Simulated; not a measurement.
# TiO2: relaxing the atoms and phonons

Aim: for TiO2, 2 runs in a chain (relaxing the atoms and phonons).

Method: DFT r2SCAN, scalar-relativistic, plane waves, PAW.

### Step 1. The structure to begin with

The structure is tetragonal, space group I4_1/amd (No. 141). The conventional cell has a = 3.761 Å, b = 3.761 Å, c = 9.515 Å, α = 90.00°, β = 90.00°, γ = 90.00°. Ti (site symmetry -4m2) has 6 O at 1.92 to 1.98 Å in its first shell of neighbours. O (site symmetry 2mm) is surrounded by 3 Ti at 1.92 to 1.98 Å.

Structure file:

```
CELL_PARAMETERS angstrom
-1.88075 1.88075 4.75730
1.88075 -1.88075 4.75730
1.88075 1.88075 -4.75730
ATOMIC_POSITIONS crystal
Ti 0.00000 0.00000 0.00000
Ti 0.75000 0.25000 0.50000
O 0.20810 0.20810 0.00000
O 0.95810 0.45810 0.50000
O 0.54190 0.04190 0.50000
O 0.79190 0.79190 0.00000
```

### Step 2. Relaxing the atoms: TiO2, no spin

Input file input.yaml:

```yaml
crystal:
  lattice:
    - [-1.8807474, 1.8807474, 4.7573]
    - [1.8807474, -1.8807474, 4.7573]
    - [1.8807474, 1.8807474, -4.7573]
  atoms:
    - { symbol: Ti, position: [0.0, 0.0, 0.0] }
    - { symbol: Ti, position: [0.75, 0.25, 0.5] }
    - { symbol: O, position: [0.2081, 0.2081, 0.0] }
    - { symbol: O, position: [0.9581, 0.4581, 0.5] }
    - { symbol: O, position: [0.5419, 0.0419, 0.5] }
    - { symbol: O, position: [0.7919, 0.7919, 0.0] }
scf:
  occupations: { method: fixed }
output:
  forces: true
  stress: true
hamiltonian:
  xc: r2scan
kpoints:
  mp_grid: { grid: [6, 6, 6] }
relax:
  f_tol: 0.001
```

Run with:

```bash
dft run input.yaml --threads 8 --pin off --max-ram 20480MiB --backend cpu --events-out ev --progress --plain --runs-dir out
```

Output (excerpt; [...] marks lines left out):

```text
Warning: output.stress: scf.convergence.dr2_threshold = 1e-9 eV (the default of a walk held to its f_tol) is looser than the 6e-10 eV advised for a printed stress (1e-10 eV for each atom of the cell: 6). What an SCF threshold leaves in a stress goes as its square root, and in the free [...]
Warning: RAYON_NUM_THREADS=8 ignored (pool sized by the plan → 8); use --threads N
[...]
Pseudopotentials: kind: paw
Pseudopotential: Ti, paw, valence charge 12, recommended cutoff 500 eV (meta_gga), Ti.paw
Pseudopotential: O, paw, valence charge 6, recommended cutoff 500 eV (meta_gga), O.paw
Functional definition: r2SCAN
[...]
Crystal: 6 atoms, lattice volume = 67.310 Å³
Basis set: ecut = 500 eV, 1693 PW (Γ), FFT grids on a1+a3, a2+a3, a3, exchange–correlation on 120×120×160 points (64 copies of the dense FFT grid, shifted against one another)
Bands: 30, of which v1, the nominal top of the filled ones, is band 24 counted from 1 (23 counted from 0)
Symmetry: 16 space group operations
Space group: I41/amd (ITA 141), of the structure as read, at distance tolerance 4.1e-5 Å
k-points: 30 of 216
[...]
SCF iter   1: F=—  HF=-7292.625066 eV  |F-HF|=—  |Δ(HF+E_count)|=         —  Δρ=2.71e-2  dr2=5.73e-1  dr2_τ=4.07e-1  ethr=1.77e-3  ⟨swp⟩=4.1  Hψ=3361  notcnv=0  defer=70
[...]
relax step   1: F+E_penalty+E_count = -7292.65254652 eV  Δ(F+E_penalty+E_count) = +0.000e0 eV  max|allowed force component| = 2.753e-3 eV/Å  Δτ_max = 0.0000 Å  (8 SCF iters, dr2 threshold 1.00e-7 eV, accepted)
[...]
relax step   2: F+E_penalty+E_count = -7292.65254719 eV  Δ(F+E_penalty+E_count) = -6.715e-7 eV  max|allowed force component| = 1.435e-3 eV/Å  Δτ_max = 0.0001 Å  (4 SCF iters, accepted)
[...]
relax step   3: F+E_penalty+E_count = -7292.65254745 eV  Δ(F+E_penalty+E_count) = -2.534e-7 eV  max|allowed force component| = 6.956e-6 eV/Å  Δτ_max = 0.0001 Å  (3 SCF iters, accepted)
[...]
SCF iter   2: F=-7292.652547 eV  HF=-7292.652547 eV  |F-HF|=3.73e-10  |Δ(HF+E_count)|=  1.91e-10  Δρ=9.64e-7  dr2=4.94e-10  dr2_τ=5.95e-11  ethr=1.15e-12  ⟨swp⟩=5.1  Hψ=3049  notcnv=0
[...]
SCF converged after 2 iterations
Free energy (F): -7292.652547 eV
[...]
E sigma→0 (E₀):  -7292.652547 eV
Fermi energy:    7.091719 eV
[...]
--- Forces (eV/Å), atoms counted from 1 ---
  atom   1  Ti    -0.00000000    -0.00000000     0.00000000
  atom   2  Ti    -0.00000000    -0.00000000     0.00000000
  atom   3  O      0.00000000    -0.00000000     0.00001387
  atom   4  O      0.00000000     0.00000000     0.00001387
  atom   5  O     -0.00000000    -0.00000000    -0.00001387
  atom   6  O      0.00000000     0.00000000    -0.00001387
[...]
--- Stress (GPa, compression-positive) ---
        3.505113       0.000000       0.000000
        0.000000       3.505113      -0.000000
       -0.000000      -0.000000       2.909075
  P = ⅓ Tr σ = 3.3064 GPa (33.064 kbar)
--- Relaxed structure (3 steps of the walk, 3 accepted, 0 SCFs on fresh bases) ---
  F+E_penalty+E_count = -7292.65254745 eV   max|allowed force component| = 6.956e-6 eV/Å
  atoms:
    - { symbol: Ti, position: [7.121963695829966e-22, 7.121963695829961e-22, -5.16678633547364e-36] }
    - { symbol: Ti, position: [0.75, 0.24999999999999992, 0.5000000000000001] }
    - { symbol: O, position: [0.20811750408420185, 0.20811750408420185, -1.8667099018485413e-36] }
    - { symbol: O, position: [0.9581175040842016, 0.45811750408420177, 0.5] }
    - { symbol: O, position: [0.5418824959157982, 0.04188249591579816, 0.5] }
    - { symbol: O, position: [0.791882495915798, 0.791882495915798, 3.733419803697082e-36] }
```

It took 4.3 s on 8 threads of Intel Xeon Platinum 8488C (Sapphire Rapids), shared host; peak memory 0.68 GiB.

Relaxation path:

```csv
step,E - E(step 1) (eV/cell),largest force component (eV/Å)
1,0.0000,0.0028
2,0.0000,0.0014
3,0.0000,0.0000
```

Step 1 is the start.

[end of part 1 of 2]
